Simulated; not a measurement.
# interstitial Cu in Y: molecular dynamics, part 2 of 2

The plan is to see whether the interstitial stays in its void or moves on. The start is relaxed first. Runs: 80 steps of 4.5 fs at constant energy, with velocities drawn for 1800 K; 120 steps of 4.5 fs under a Nosé-Hoover thermostat at 1260 K. The host cell (hcp) has 16 atoms; the extra atom is the last.

DFT r2SCAN, plane waves, PAW, scalar-relativistic, no spin polarisation.

**7. Snapshots as a file**

Positions (Å) and forces (eV/Å):

```xyz
17
Lattice="-3.650 -6.322 0.000 5.475 -3.161 0.000 0.000 0.000 11.468" Properties=species:S:1:pos:R:3:forces:R:3 pbc="T T T" time_fs=58.5 T=638 dE=2.4108
Y     0.062   -6.109    0.352    0.811    0.381    1.305
Y     0.088   -3.925    2.928   -0.851   -0.071   -0.339
Y     0.175   -6.094    5.902   -0.740   -0.627    0.016
Y     0.014   -4.724    8.859   -0.372    0.322   -0.110
Y    -1.687   -2.859   -0.019   -0.390   -0.369   -0.195
Y     3.457   -3.827    2.605    1.336   -1.054    0.174
Y    -1.884   -3.033    5.882    0.949    0.398    0.336
Y     3.283   -4.002    8.685    0.563   -0.677   -0.686
Y     2.005   -2.872   -0.274   -0.699    0.039    0.918
Y     2.094   -1.070    3.071   -0.397    1.263   -0.800
Y     1.697   -3.106    5.428    0.965   -0.265    0.970
Y     1.057   -1.468    8.086    0.591   -0.386    0.626
Y     0.251    0.148   -0.152   -0.470    0.151    0.407
Y     1.960   -7.118    3.196    0.077    0.132   -1.308
Y     0.266    0.127    5.373   -1.262   -0.084    0.124
Y     1.957   -7.974    8.406    0.742    1.352   -0.386
Cu   -0.124   -7.431    9.755   -0.852   -0.506   -1.053
17
Lattice="-3.650 -6.322 0.000 5.475 -3.161 0.000 0.000 0.000 11.468" Properties=species:S:1:pos:R:3:forces:R:3 pbc="T T T" time_fs=121.5 T=808 dE=2.0567
Y     0.202   -5.914    0.708   -0.007   -0.378   -2.220
Y    -0.060   -3.782    2.910    0.455    0.387    0.686
Y     0.203   -6.135    5.971   -0.773   -0.279   -0.157
Y    -0.100   -4.727    8.888    0.084   -0.098    0.397
Y    -1.708   -2.876    0.001   -0.394   -0.336   -0.461
Y     3.613   -3.918    2.672    0.128   -0.128    0.098
Y    -1.876   -2.920    6.038    0.831   -0.433   -0.801
Y     3.247   -4.259    8.520    0.288    0.086    0.514
Y     1.989   -2.879   -0.239   -0.225    0.022    0.760
Y     2.134   -0.805    2.902   -0.433   -0.280    0.148
Y     1.836   -2.947    5.545    0.540   -0.556   -0.470
Y     1.072   -1.719    8.162   -0.712    0.096    0.046
Y     0.175    0.091   -0.029    0.068    0.507    0.064
Y     2.033   -7.014    2.988    0.106   -0.207    0.168
Y     0.202    0.113    5.257   -0.605    0.180    0.474
Y     2.044   -8.141    8.332   -0.199    1.030    0.144
Cu   -0.424   -7.530    9.338    0.846    0.387    0.610
17
Lattice="-3.650 -6.322 0.000 5.475 -3.161 0.000 0.000 0.000 11.468" Properties=species:S:1:pos:R:3:forces:R:3 pbc="T T T" time_fs=180.0 T=851 dE=1.9690
Y     0.336   -5.874    0.376   -0.591   -0.448   -0.375
Y    -0.065   -3.574    3.074    1.010   -0.831   -0.339
Y    -0.046   -6.259    5.997    0.075    0.592    0.202
Y    -0.191   -4.755    9.025    0.220    0.008   -0.485
Y    -1.839   -3.011   -0.129    0.502    0.167    0.164
Y     3.839   -4.074    2.752   -0.745    0.622   -0.494
Y    -1.572   -2.952    5.930   -0.358   -0.639   -0.545
Y     3.311   -4.478    8.510   -0.474    0.999    0.633
Y     1.879   -2.860    0.067    0.175    0.224   -0.228
Y     2.044   -0.589    2.777    0.438   -0.536    0.684
Y     2.154   -3.002    5.550   -0.671   -0.430   -0.218
Y     0.919   -1.916    8.289    0.370    0.724    0.101
Y     0.101    0.207    0.092   -0.018    0.164   -0.817
Y     2.095   -6.981    2.799   -0.753   -0.127    0.747
Y    -0.067    0.145    5.304    1.001   -0.176    0.286
Y     2.092   -7.912    8.300   -0.342   -0.014    0.200
Cu   -0.401   -7.457    9.215    0.161   -0.298    0.484
17
Lattice="-3.650 -6.322 0.000 5.475 -3.161 0.000 0.000 0.000 11.468" Properties=species:S:1:pos:R:3:forces:R:3 pbc="T T T" time_fs=238.5 T=843 dE=1.9861
Y     0.308   -5.995   -0.088    0.116   -0.219    1.847
Y     0.247   -3.629    3.126   -0.245   -0.890   -0.953
Y    -0.271   -6.231    6.081    0.804   -0.276    0.062
Y    -0.217   -4.758    8.966   -0.085    0.365   -1.322
Y    -1.823   -3.086   -0.188    0.499    0.465    0.869
Y     3.844   -4.040    2.673    0.108    0.180   -0.343
Y    -1.377   -3.165    5.664   -0.815    0.638    0.794
Y     3.241   -4.352    8.707   -0.110    0.858   -0.152
Y     1.812   -2.779    0.307   -0.057    0.005   -0.845
Y     2.071   -0.552    2.868    0.136   -0.091    0.174
Y     2.262   -3.224    5.494   -0.778   -0.312    0.664
Y     0.847   -1.873    8.429    0.574    0.742   -0.165
Y     0.025    0.373   -0.043    0.013   -0.480   -0.373
Y     1.937   -6.993    2.855   -0.148    0.024    0.267
Y    -0.039    0.124    5.458    0.533   -0.192   -0.036
Y     2.051   -7.657    8.316    0.295   -0.082   -0.293
Cu   -0.296   -7.527    9.338   -0.840   -0.736   -0.194
17
Lattice="-3.650 -6.322 0.000 5.475 -3.161 0.000 0.000 0.000 11.468" Properties=species:S:1:pos:R:3:forces:R:3 pbc="T T T" time_fs=301.5 T=944 dE=1.7766
Y     0.272   -6.174   -0.005   -0.072    0.624    0.296
Y     0.496   -4.019    2.854   -0.884    0.245    0.068
Y    -0.213   -6.310    6.157    0.437   -0.913   -0.795
Y    -0.247   -4.652    8.524    0.234    0.164    1.031
Y    -1.634   -3.016    0.030   -0.355   -0.277   -0.310
Y     3.897   -3.924    2.476    0.720   -0.084    0.599
Y    -1.458   -3.186    5.604   -0.026    0.342   -0.238
Y     3.140   -3.970    8.885    0.423   -1.722   -0.387
Y     1.732   -2.683    0.258    0.018   -0.122   -0.317
Y     2.126   -0.571    3.047   -0.715   -0.211   -0.207
Y     2.083   -3.557    5.658   -0.193    0.540    0.158
Y     0.894   -1.536    8.490   -0.997    0.257   -0.721
Y    -0.022    0.382   -0.323    0.573   -0.089    0.551
Y     1.728   -7.018    3.031    0.834   -0.450   -0.010
Y     0.163    0.029    5.613   -0.834    0.013   -0.221
Y     2.066   -7.399    8.262   -0.208    0.180    0.323
Cu   -0.443   -7.852    9.428    1.044    1.506    0.178
17
Lattice="-3.650 -6.322 0.000 5.475 -3.161 0.000 0.000 0.000 11.468" Properties=species:S:1:pos:R:3:forces:R:3 pbc="T T T" time_fs=360.0 T=799 dE=2.0763
Y     0.230   -6.165    0.233    0.073   -0.186   -0.629
Y     0.433   -4.294    2.633   -0.040    1.114    1.206
Y    -0.010   -6.674    5.996   -0.706    0.232    0.113
Y    -0.230   -4.501    8.401   -0.319   -0.059    1.100
Y    -1.573   -3.016    0.166   -0.772   -0.100   -0.488
Y     4.155   -3.852    2.483   -0.724   -0.374    0.508
Y    -1.563   -3.080    5.523    0.357   -0.474   -0.016
Y     3.170   -4.045    8.939    0.096    0.127    0.011
Y     1.682   -2.638    0.065    0.487   -0.181    0.021
Y     1.965   -0.678    3.137    0.130   -0.629   -0.471
Y     1.842   -3.690    5.862    0.253    0.694   -0.728
Y     0.745   -1.165    8.331    1.125   -0.828    0.010
Y     0.112    0.361   -0.401    0.115    0.608    0.658
Y     1.811   -7.182    3.178    0.604   -0.057   -0.673
Y     0.092   -0.052    5.662   -0.343    0.229   -0.441
Y     2.038   -7.109    8.306    0.245   -0.189    0.194
Cu   -0.269   -7.606    9.498   -0.583    0.072   -0.375
```

Reading of run 1. The temperature starts at 1800 K and averages 885 K in the second half, where it ranges from 720 to 1071 K. About half is expected from a start at a minimum: kinetic energy passes into potential energy until both shares match. The total energy strays from its start by at most 0.50 meV/atom, 0.5 % of the mean kinetic energy, so a step of 4.5 fs is short enough over this time. The farthest move is 0.81 Å, against a mean nearest distance of 3.3 Å at the start: no atom has changed site so far. The interstitial Cu17 strays up to 0.52 Å from where this run began and ends 0.16 Å from it (the host's drift taken out), so it has kept its site.

**8. Run 2**

120 steps of 4.5 fs under a Nosé-Hoover thermostat at 1260 K, starting from the last frame of an earlier run, with new velocities.

Input file input.yaml:

```yaml
crystal:
  lattice:
    - [-3.65, -6.321985, 0.0]
    - [5.475, -3.160993, 0.0]
    - [0.0, 0.0, 11.4683]
  atoms:
    - { symbol: "Y", position: [0.7156482, 0.51904415, 0.02027188] }
    - { symbol: "Y", position: [0.47979174, 0.39890982, 0.22956447] }
    - { symbol: "Y", position: [0.79247774, 0.52644552, 0.52284329] }
    - { symbol: "Y", position: [0.54977351, 0.324521, 0.73251804] }
    - { symbol: "Y", position: [0.46552773, 0.02298511, 0.01451291] }
    - { symbol: "Y", position: [0.17240437, 0.87385323, 0.21652464] }
    - { symbol: "Y", position: [0.47244066, 0.02942989, 0.48158692] }
    - { symbol: "Y", position: [0.26277257, 0.75409555, 0.77943106] }
    - { symbol: "Y", position: [0.19773154, 0.43906121, 0.00567423] }
    - { symbol: "Y", position: [-0.05409824, 0.3227809, 0.27349559] }
    - { symbol: "Y", position: [0.31153907, 0.5441432, 0.5111429] }
    - { symbol: "Y", position: [0.0871422, 0.19422898, 0.72642089] }
    - { symbol: "Y", position: [-0.05052299, -0.01322218, -0.03500158] }
    - { symbol: "Y", position: [0.7279412, 0.81606191, 0.27706686] }
    - { symbol: "Y", position: [-0.00011891, 0.01664518, 0.49366741] }
    - { symbol: "Y", position: [0.70374826, 0.84143369, 0.72421668] }
    - { symbol: Cu, position: [0.92074586, 0.56466115, 0.8282307] }
basis:
  ecutwfc: 500.0
kpoints:
  mp_grid: { grid: [2, 2, 1] }
hamiltonian:
  xc: r2scan
scf:
  occupations: { method: fermi_dirac, width: 0.1 }
  lower_state_search: "off"
md:
  timestep: 4.5
  n_steps: 120
  ensemble: nvt_nose_hoover
  temperature: 1260.0
  initial_velocities: maxwell_boltzmann
  seed: 470881
  nose_hoover: { tau: 100.0, chain_length: 1 }
```

The run is started by

```bash
> dft run input.yaml --threads 4 --pin off --max-ram 10240MiB --backend cpu --events-out ev --progress --plain --runs-dir out
```

Log (excerpt; [...] marks lines left out):

```text
Warning: md: disabling space-group detection — thermal motion breaks the input geometry's symmetry, so no spatial operation reduces the k-mesh or symmetrises the density; time reversal is kept, so that k and −k are solved as one point where they differ and the mesh holds both, and exact [...]
Warning: RAYON_NUM_THREADS=4 ignored (pool sized by the plan → 4); use --threads N
[...]
Pseudopotentials: kind: paw
Pseudopotential: Y, paw, valence charge 11, recommended cutoff 500 eV (meta_gga), Y.paw
Pseudopotential: Cu, paw, valence charge 19, recommended cutoff 500 eV (meta_gga), Cu.paw
[...]
md step    18: t =    81.00 fs  T =  1160.1 K  F+E_penalty+E_count = -68383.65024549 eV  E_kin = 2.399339 eV  conserved = -68381.38430502 eV  (5 SCF iters)
[...]
md step    27: t =   121.50 fs  T =  1306.5 K  F+E_penalty+E_count = -68383.72068651 eV  E_kin = 2.702024 eV  conserved = -68381.38603589 eV  (6 SCF iters)
[...]
md step    34: t =   153.00 fs  T =  1023.8 K  F+E_penalty+E_count = -68383.00727249 eV  E_kin = 2.117319 eV  conserved = -68381.38450460 eV  (5 SCF iters)
md step    35: t =   157.50 fs  T =  1040.8 K  F+E_penalty+E_count = -68383.01919796 eV  E_kin = 2.152537 eV  conserved = -68381.38487560 eV  (5 SCF iters)
```

**9. More of the same log: dynamics from the last frame of the run before**

The log, continued (excerpt; [...] marks lines left out):

```text
md step    36: t =   162.00 fs  T =  1055.0 K  F+E_penalty+E_count = -68383.02298159 eV  E_kin = 2.181974 eV  conserved = -68381.38477288 eV  (5 SCF iters)
[...]
md step    56: t =   252.00 fs  T =  1208.4 K  F+E_penalty+E_count = -68382.54041704 eV  E_kin = 2.499104 eV  conserved = -68381.37983034 eV  (6 SCF iters)
[...]
  atom   4  Y      0.15960241    -0.46502930    -0.71423178
  atom   5  Y      0.20531186    -0.07755992    -0.16900966
  atom   6  Y     -0.52619263     0.33169862     0.25336690
  atom   7  Y     -0.61289520     0.74146759    -0.70084109
  atom   8  Y     -1.94936461    -0.53917876     0.42808558
[...]
--- MD trajectory: 120 steps, t = 0.0 → 540.0 fs ---
  final state: T = 1409.3 K   F+E_penalty+E_count = -68383.25986281 eV   E_kin = 2.914590 eV
  conserved energy: peak-to-peak 9.705e-3 eV (5.709e-4 eV/atom) over 540.0 fs
```

Run time: 24 min. Hardware: 4 threads of Intel Xeon Platinum 8488C (Sapphire Rapids), shared host; peak memory 2.7 GiB.

**10. What the atoms did**

One step in 5; energies are changes from step 0; msd is the mean square displacement from the start, the centre of mass held:

```tsv
time (fs)	T (K)	potential energy change (meV/atom)	conserved energy change (meV/atom)	msd Y (Å²)	msd Cu (Å²)
0.0	1260	0.0	0.00	0.000	0.000
22.5	1189	8.7	0.04	0.017	0.015
45.0	971	36.2	0.13	0.061	0.042
67.5	953	41.7	0.22	0.116	0.038
90.0	1333	2.2	-0.02	0.170	0.034
112.5	1456	-4.7	-0.16	0.228	0.149
135.0	1057	49.6	0.28	0.290	0.287
157.5	1041	57.2	0.07	0.345	0.217
180.0	1084	60.5	0.16	0.381	0.091
202.5	1147	63.6	0.16	0.399	0.046
225.0	1194	70.4	0.13	0.402	0.085
247.5	1181	85.8	0.31	0.394	0.146
270.0	1560	55.2	0.17	0.379	0.123
292.5	1906	28.9	0.02	0.374	0.073
315.0	1606	71.5	0.26	0.387	0.138
337.5	1319	106.4	0.36	0.403	0.294
360.0	1380	97.3	0.19	0.409	0.481
382.5	1353	97.6	0.16	0.409	0.688
405.0	1309	99.2	0.36	0.413	0.741
427.5	1534	66.0	0.00	0.424	0.501
450.0	1268	90.0	0.20	0.437	0.260
472.5	1013	114.5	0.39	0.434	0.167
495.0	1289	76.1	0.20	0.407	0.173
517.5	1615	29.5	-0.03	0.370	0.209
540.0	1409	43.1	0.08	0.340	0.239
```

time (fs), T (K) and a bar:
```
      0.0       1260 ##########
     22.5       1189 #######
     45.0        971 
     72.0       1006 #
     94.5       1407 ###############
    117.0       1392 ##############
    139.5       1017 ##
    166.5       1065 ###
    189.0       1103 #####
    211.5       1175 #######
    234.0       1185 #######
    256.5       1261 ##########
    283.5       1851 ##############################
    306.0       1770 ###########################
    328.5       1390 ##############
    351.0       1333 ############
    373.5       1400 ###############
    400.5       1278 ##########
    423.0       1518 ###################
    445.5       1350 #############
    468.0       1023 ##
    495.0       1289 ###########
    517.5       1615 ######################
    540.0       1409 ###############
```

Pair distribution over the second half of the run:

```tsv
r (Å)	g Y–Y	g Y–Cu
0.68	0.00	0.00
0.84	0.00	0.00
1.00	0.00	0.00
1.16	0.00	0.00
1.32	0.00	0.00
1.48	0.00	0.00
1.64	0.00	0.00
1.80	0.00	0.00
1.96	0.00	0.00
2.12	0.00	0.14
2.28	0.00	0.44
2.44	0.00	1.91
2.60	0.02	1.94
2.76	0.12	2.50
2.92	0.37	1.67
3.08	1.03	1.17
```

First peaks of g(r) that rise above 1 (not always the tallest), and, where a minimum follows, the mean number of second-named atoms round a first-named one up to the next minimum:

```tsv
pair	peak (Å)	height	minimum (Å)	neighbours
Y–Cu	2.52	2.3	-	-
```

**11. Frames from the trajectory**

Positions (Å) and forces (eV/Å):

```xyz
17
Lattice="-3.650 -6.322 0.000 5.475 -3.161 0.000 0.000 0.000 11.468" Properties=species:S:1:pos:R:3:forces:R:3 pbc="T T T" time_fs=90.0 T=1333 dE=0.0372
Y    -0.021   -6.087    0.130    0.175    0.248    0.512
Y     0.375   -4.170    3.096   -0.871   -0.628   -1.742
Y    -0.075   -6.558    5.808   -0.412    0.159   -0.010
Y    -0.446   -4.690    8.692    0.732    0.022    0.015
Y    -1.773   -2.890    0.197   -0.073    0.128   -0.199
Y     3.700   -3.869    2.868    0.778    0.218   -0.598
Y    -1.178   -2.898    5.411   -0.544   -0.267    0.866
Y     3.346   -4.092    8.550    0.568    0.426    0.482
Y     1.744   -2.908    0.052   -0.006   -0.142   -0.112
Y     1.759   -0.893    2.803   -0.111   -0.159    0.516
Y     1.947   -3.802    5.593    0.636    0.927    1.219
Y     1.126   -1.653    8.466   -0.939    0.153   -0.420
Y    -0.090    0.544   -0.164    0.255   -0.487   -0.503
Y     1.946   -7.305    2.965    0.145    0.479    0.039
Y     0.293    0.362    6.003   -0.574   -0.732   -0.897
Y     2.225   -6.934    8.157   -0.767   -0.146    0.873
Cu   -0.243   -7.515    9.339    1.009   -0.198   -0.041
17
Lattice="-3.650 -6.322 0.000 5.475 -3.161 0.000 0.000 0.000 11.468" Properties=species:S:1:pos:R:3:forces:R:3 pbc="T T T" time_fs=180.0 T=1084 dE=1.0282
Y    -0.175   -5.970    0.413   -0.280   -1.768   -0.760
Y    -0.138   -4.282    2.686    0.740    0.746    1.059
Y    -0.382   -6.290    5.665    1.108    0.020    0.260
Y    -0.243   -4.881    9.047   -0.083   -0.173   -0.575
Y    -1.981   -2.745   -0.039    0.950   -0.359    0.126
Y     3.656   -3.831    2.926   -0.161   -0.289   -0.568
Y    -1.069   -2.914    5.782   -0.341    0.055   -0.530
Y     3.869   -3.915    8.583   -0.294   -0.462    0.142
Y     1.827   -3.186   -0.049   -0.390    1.044   -0.139
Y     1.479   -1.201    2.778    0.286    0.546    0.425
Y     2.346   -3.286    5.841   -1.141   -0.993   -0.651
Y     1.065   -1.984    8.326    0.269    0.906    0.577
Y    -0.055    0.449   -0.202    0.464    0.033    0.062
Y     2.113   -7.149    2.782   -0.841   -0.198    0.699
Y     0.059    0.333    5.666    0.570    0.430    0.063
Y     2.403   -6.787    8.418   -0.913   -0.570   -0.618
Cu   -0.100   -7.800    9.341    0.055    1.032    0.428
17
Lattice="-3.650 -6.322 0.000 5.475 -3.161 0.000 0.000 0.000 11.468" Properties=species:S:1:pos:R:3:forces:R:3 pbc="T T T" time_fs=270.0 T=1560 dE=0.9384
Y    -0.335   -6.852    0.541    1.431    1.687    1.905
Y    -0.244   -4.071    2.737    0.095   -0.408    0.278
Y     0.084   -6.027    5.715   -0.883   -0.489    0.003
Y    -0.070   -5.079    8.938   -0.128    0.858    0.128
Y    -1.597   -2.842   -0.206   -1.216   -0.035   -0.203
Y     3.561   -3.894    2.462   -0.046    0.249    0.429
Y    -1.220   -2.869    5.846   -0.173    0.295   -0.889
Y     4.053   -3.808    8.730   -1.600    0.326   -0.314
Y     1.553   -2.971   -0.133    0.002   -1.143    0.261
Y     1.432   -1.116    3.124    0.549    0.216   -0.195
Y     2.025   -3.373    5.727    0.697   -0.182   -0.252
Y     1.186   -1.641    8.361    0.447    0.031   -0.735
Y     0.313    0.336   -0.247   -0.084    0.507    0.261
Y     1.722   -7.055    3.058    0.569    0.075   -0.523
Y     0.035    0.438    5.449   -0.037   -0.394    1.184
Y     2.455   -6.910    8.170   -0.606   -0.840    0.447
Cu   -0.347   -7.670    9.835    0.983   -0.753   -1.784
17
Lattice="-3.650 -6.322 0.000 5.475 -3.161 0.000 0.000 0.000 11.468" Properties=species:S:1:pos:R:3:forces:R:3 pbc="T T T" time_fs=360.0 T=1380 dE=1.6548
Y     0.207   -6.931    0.946   -0.546    0.574   -1.478
Y    -0.248   -4.002    2.943    0.162   -0.429   -1.042
Y     0.012   -6.127    5.810   -0.153    0.210    0.219
Y     0.028   -4.780    8.855   -0.309    0.105   -0.071
Y    -1.990   -2.963   -0.395   -0.524    0.459    0.191
Y     3.454   -3.950    2.251    0.902   -0.116    0.703
Y    -1.503   -2.693    5.319    0.596   -0.765    1.597
Y     3.283   -3.747    8.584    1.288   -0.442    0.019
Y     1.271   -3.279   -0.007    0.383    0.761   -0.137
Y     1.726   -0.861    3.446   -0.518   -0.454   -0.939
Y     1.988   -3.567    5.388   -0.121    1.161    0.484
Y     1.497   -1.189    8.008   -0.055   -1.044    1.109
Y     0.730    0.378   -0.112   -0.389   -0.929   -0.047
Y     1.814   -6.956    3.247    0.376   -0.337   -0.022
Y     0.042    0.327    5.880   -1.026   -0.137   -1.469
Y     2.154   -7.534    8.128    1.056    1.607    0.145
Cu    0.338   -7.472    9.806   -1.121   -0.226    0.735
17
Lattice="-3.650 -6.322 0.000 5.475 -3.161 0.000 0.000 0.000 11.468" Properties=species:S:1:pos:R:3:forces:R:3 pbc="T T T" time_fs=450.0 T=1268 dE=1.5293
Y     0.363   -6.510    0.871   -0.564   -1.212   -1.381
Y    -0.143   -4.208    2.573   -0.118    0.814    0.849
Y    -0.252   -6.104    5.916    0.380    0.097   -0.319
Y    -0.096   -4.312    8.880    0.358   -0.687    0.615
Y    -2.639   -2.804   -0.473    1.488   -0.166    0.645
Y     3.943   -4.046    2.568   -0.856    0.016   -0.474
Y    -1.401   -2.979    5.791   -0.277    0.070   -0.474
Y     3.352   -4.198    8.380    0.741    1.143    0.411
Y     1.412   -3.002    0.017    0.786    0.151    0.099
Y     1.738   -0.932    3.104    0.407   -0.115    0.167
Y     1.869   -3.128    5.365   -0.643   -0.955    0.189
Y     1.695   -1.310    8.293   -1.082    0.130   -0.717
Y     0.806   -0.012   -0.054   -0.908    1.520   -0.433
Y     2.102   -7.088    3.355   -0.396   -0.259    0.015
Y    -0.520    0.104    5.595    1.361    0.432    0.467
Y     2.361   -7.367    8.175   -1.144   -1.047   -0.576
Cu    0.162   -7.442    9.715    0.469    0.068    0.917
17
Lattice="-3.650 -6.322 0.000 5.475 -3.161 0.000 0.000 0.000 11.468" Properties=species:S:1:pos:R:3:forces:R:3 pbc="T T T" time_fs=540.0 T=1409 dE=0.7320
Y     0.080   -6.620    0.397    0.180    2.197    2.216
Y    -0.013   -4.023    2.619    0.086   -0.564   -0.065
Y    -0.221   -6.043    5.781   -0.400   -0.737   -0.107
Y    -0.060   -4.474    9.289    0.160   -0.465   -0.714
Y    -2.170   -2.700   -0.126    0.205   -0.078   -0.169
Y     3.882   -4.116    2.603   -0.526    0.332    0.253
Y    -1.504   -3.166    6.042   -0.613    0.742   -0.701
Y     3.908   -3.948    8.547   -1.949   -0.539    0.428
Y     2.035   -2.661    0.047   -1.216   -1.223   -0.473
Y     1.949   -1.065    2.894   -0.078    0.554    0.733
Y     1.530   -3.209    5.501    1.474   -0.233   -0.163
Y     1.345   -1.428    8.268    1.247    0.331   -0.062
Y     0.227    0.462   -0.268    0.973   -1.041    0.345
Y     1.992   -7.294    3.304    0.023    0.688   -0.623
Y    -0.357    0.067    5.505    0.334   -0.538   -0.044
Y     1.967   -7.564    7.944    0.795    0.625    0.639
Cu    0.162   -7.602    9.728   -0.695   -0.049   -1.493
```

Reading of run 2. Against a set 1260 K the second half averages 1431 K with a spread of 218 K (in equilibrium 17 atoms would scatter by about 257 K, over a far longer run). The conserved energy strays from its start by at most 0.40 meV/atom, 0.3 % of the mean kinetic energy, which is good for a step of 4.5 fs. The farthest move is 1.26 Å against a mean nearest distance of 3.1 Å: a large displacement, and the run is too short to tell whether atoms leave their places. The interstitial Cu17 strays up to 0.91 Å from where this run began and ends 0.51 Å from it (the host's drift taken out), so it has kept its site.

**12. Summary of results**

This closing draws on all 2 parts.

| quantity | value |
| --- | --- |
| relaxation of the start | 13 moves, 4.194 eV lower |
| run 1: length | 80 steps of 4.5 fs |
| run 1: temperature, first and last step | 1800 and 799 K |
| run 1: temperature, second half | mean 885 K, from 720 to 1071 K |
| run 1: potential energy, second half | +112 meV/atom from this run's first step |
| run 1: largest change of the total energy | 0.50 meV/atom |
| run 1: mean square displacement, second half | Y 0.132, Cu 0.131 Å² |
| run 2: length | 120 steps of 4.5 fs |
| run 2: temperature, first and last step | 1260 and 1409 K |
| run 2: temperature, second half | mean 1431 K, from 1013 to 1906 K |
| run 2: potential energy, second half | +76 meV/atom from this run's first step |
| run 2: largest change of the conserved energy | 0.40 meV/atom |
| run 2: mean square displacement, second half | Y 0.402, Cu 0.323 Å² |

**Reading.** Mean temperatures of the second halves: 885 K, 1431 K. In the last run: the interstitial Cu17 strays up to 0.91 Å from where this run began and ends 0.51 Å from it (the host's drift taken out), so it has kept its site. A run of 540 fs with 17 atoms shows the motion but fixes no equilibrium value.
